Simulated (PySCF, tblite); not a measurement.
# C5H14OSi3: geometry, infrared bands and NMR shifts

What infrared bands and NMR shifts should C5H14OSi3 (`[SiH3]/C=C\[Si@@H](O[SiH3])C1CC1`) show?

The runs use tblite 0.8.0 and PySCF 2.14.0, with density-fitted response routines of our own; the level of theory stands in each step. All values are computed, except where a source is named. Atoms count from 0, in the outputs and in this text.

## (1) Starting geometry

23 atoms, charge 0, multiplicity 1; geometry from: force field or distance geometry start.

Bonds of the start (Å): Si0–C1 1.83, C1–C2 1.34, C2–Si3 1.86, Si3–O4 1.64, O4–Si5 1.66, Si3–C6 1.89, C6–C7 1.50, C7–C8 1.50, C8–C6 1.50, Si0–H9 1.47, Si0–H10 1.48, Si0–H11 1.49, C1–H12 1.10, C2–H13 1.08, Si3–H14 1.49, Si5–H15 1.47, Si5–H16 1.49, Si5–H17 1.48, C6–H18 1.09, C7–H19 1.08, C7–H20 1.09, C8–H21 1.08, C8–H22 1.09.

## (2) Geometry optimisation with GFN2-xTB

What the job is given:

```
{"job": {"kind": "relax", "xc": "GFN2-xTB", "basis": "xTB"}, "charge": 0, "multiplicity": 1}
Si     2.545800     1.006500    -0.806300
C      2.185600     0.853200     0.981500
C      1.090600     0.449400     1.643300
Si    -0.562900    -0.088100     0.991600
O     -1.142100     0.916800    -0.166300
Si    -1.890200     2.389000    -0.289000
C     -0.457400    -1.879500     0.400300
C     -1.588400    -2.443000    -0.404400
C     -0.265500    -2.169000    -1.062200
H      3.958600     1.373400    -0.988600
H      2.275600    -0.277300    -1.501500
H      1.687400     2.072500    -1.394000
H      3.049900     1.132900     1.595500
H      1.106000     0.433900     2.723400
H     -1.507600    -0.052000     2.143800
H     -2.095200     2.731400    -1.702500
H     -1.043100     3.434000     0.355800
H     -3.202500     2.328800     0.395500
H      0.024200    -2.540000     1.119600
H     -2.428900    -1.816600    -0.679300
H     -1.870600    -3.479000    -0.242900
H      0.348800    -3.009100    -1.339000
H     -0.222700    -1.341400    -1.764200
```

On the command line:

```console
$ OMP_NUM_THREADS=1 python probes_run.py task.json out
```

The driver reads the jobs from task.json and runs them one after another.

**Question.** This job is followed by: GFN2-xTB harmonic vibrations, gas phase; GIAO PBE0/pcSseg-1 NMR shielding, non-relativistic, gas phase. Predict these results of the whole session: strongest single infrared mode (GFN2-xTB); zero-point energy (GFN2-xTB); 13C shifts against TMS (PBE0/pcSseg-1); 1H shifts against TMS (PBE0/pcSseg-1, means over atoms taken as alike); 29Si shifts against TMS (PBE0/pcSseg-1); 17O shifts against H2O (PBE0/pcSseg-1).

As calculated:

```
                                                              quantity                                                            value
                             strongest single infrared mode (GFN2-xTB)                                            1108 cm⁻¹, 607 km/mol
                                          zero-point energy (GFN2-xTB)                                                   102.5 kcal/mol
                                13C shifts against TMS (PBE0/pcSseg-1)                                 163.7, 151.0, 5.4, 3.1, -0.9 ppm
1H shifts against TMS (PBE0/pcSseg-1, means over atoms taken as alike)  7.55, 7.50, 5.21, 5.12, 4.33, 0.75, 0.72, 0.68, 0.29, -0.39 ppm
                               29Si shifts against TMS (PBE0/pcSseg-1)                                          -24.5, -43.7, -85.3 ppm
                                17O shifts against H2O (PBE0/pcSseg-1)                                                         10.9 ppm
```

What this shows: The optimisation took 129 steps and gained 0.269 eV; among the close pairs (by a distance rule), Si0–C1 changed most, from 1.830 to 1.884 Å. The lowest mode is imaginary (45i cm⁻¹), so the xTB geometry is not a minimum. The strongest single mode, at 1108 cm⁻¹, moves mainly O4. GFN2-xTB is a fitted tight-binding method: band positions and strengths are rough. Its intensities can rank the bands wrongly.

Wall time with 23 atoms in the input: PBE0/pcSseg-1 NMR shielding in PySCF, 1.9 min, on one thread of Arm Neoverse N1. The hosts were shared with other jobs, which can slow a run.
